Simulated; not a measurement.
This script makes vertical energies of changing the electron count of C2H6O2Si, SMILES C=C[SiH](O)O with the program's Python interface.

`run_ip.py`:
```python
import dft as az


def energy_of(molecule, charge=0, unpaired=0):
    calc = molecule.calculation().basis(gaussian="def2-SVPD").correlation("mp2")
    if charge:
        calc = calc.charge(charge)
    if unpaired:
        calc = calc.spin("collinear", total=unpaired)
    return calc.run().report["free_energy_ev"]

geometry_ang = [
    ("C", (0.088, 0.8151, 1.6071)),
    ("C", (-0.3268, -0.2709, 0.9687)),
    ("Si", (-0.1129, -0.6633, -0.8139)),
    ("O", (1.3135, 0.142, -1.4069)),
    ("O", (-1.3837, -0.2232, -1.7235)),
    ("H", (-0.1615, 1.0086, 2.6534)),
    ("H", (0.5616, 1.6812, 1.0836)),
    ("H", (-0.784, -1.0373, 1.5186)),
    ("H", (0.1543, -2.0968, -0.9077)),
    ("H", (2.0858, -0.1176, -0.9743)),
    ("H", (-1.369, 0.7053, -1.9845)),
]
mol = az.Crystal.molecule()
for symbol, xyz in geometry_ang:
    mol = mol.atom(symbol, xyz)

parent = energy_of(mol, 0, 0)
cation = energy_of(mol, 1, 1)
print(f"E(N)   = {parent:.5f} eV")
print(f"E(N-1) = {cation:.5f} eV  (1 unpaired)")
print(f"vertical ionisation energy {cation - parent:.3f} eV")
anion = energy_of(mol, -1, 1)
print(f"E(N+1) = {anion:.5f} eV  (1 unpaired)")
print(f"vertical electron affinity {parent - anion:.3f} eV" + ("" if anion < parent else " (unbound in this basis)"))
print(f"fundamental gap IP - EA = {cation + anion - 2 * parent:.3f} eV")
```

What does it cost to change the electron count at this fixed geometry?

At this unrelaxed geometry removing an electron costs 10.71 eV and an added one is unbound in this basis (by 1.39 eV).

The run itself:

Running `python run_ip.py` prints:
```text
E(N)   = -14108.47400 eV
E(N-1) = -14097.76312 eV  (1 unpaired)
vertical ionisation energy 10.711 eV
E(N+1) = -14107.08078 eV  (1 unpaired)
vertical electron affinity -1.393 eV (unbound in this basis)
fundamental gap IP - EA = 12.104 eV
```

Caveats:
- Total energies depend on the basis set; only differences at equal settings carry meaning.
- The geometry is a force-field or estimated start, not a minimum of this method, and the basis set is short of its limit. All parts are taken at fixed geometry, without zero-point energy. At an unrelaxed start these energies can be a whole eV from those at the minimum, and a small affinity can change sign.
- A negative electron affinity means that the anion is unbound here; its size hangs on the basis and tends to about zero as the basis grows, and so does its part in any gap built on it.
- Hardware and time: 81 s on 1 thread of Arm Neoverse V1 (shared host), peak memory 0.56 GiB.

(Lines on the test bed's own set-up are left out of the output.)
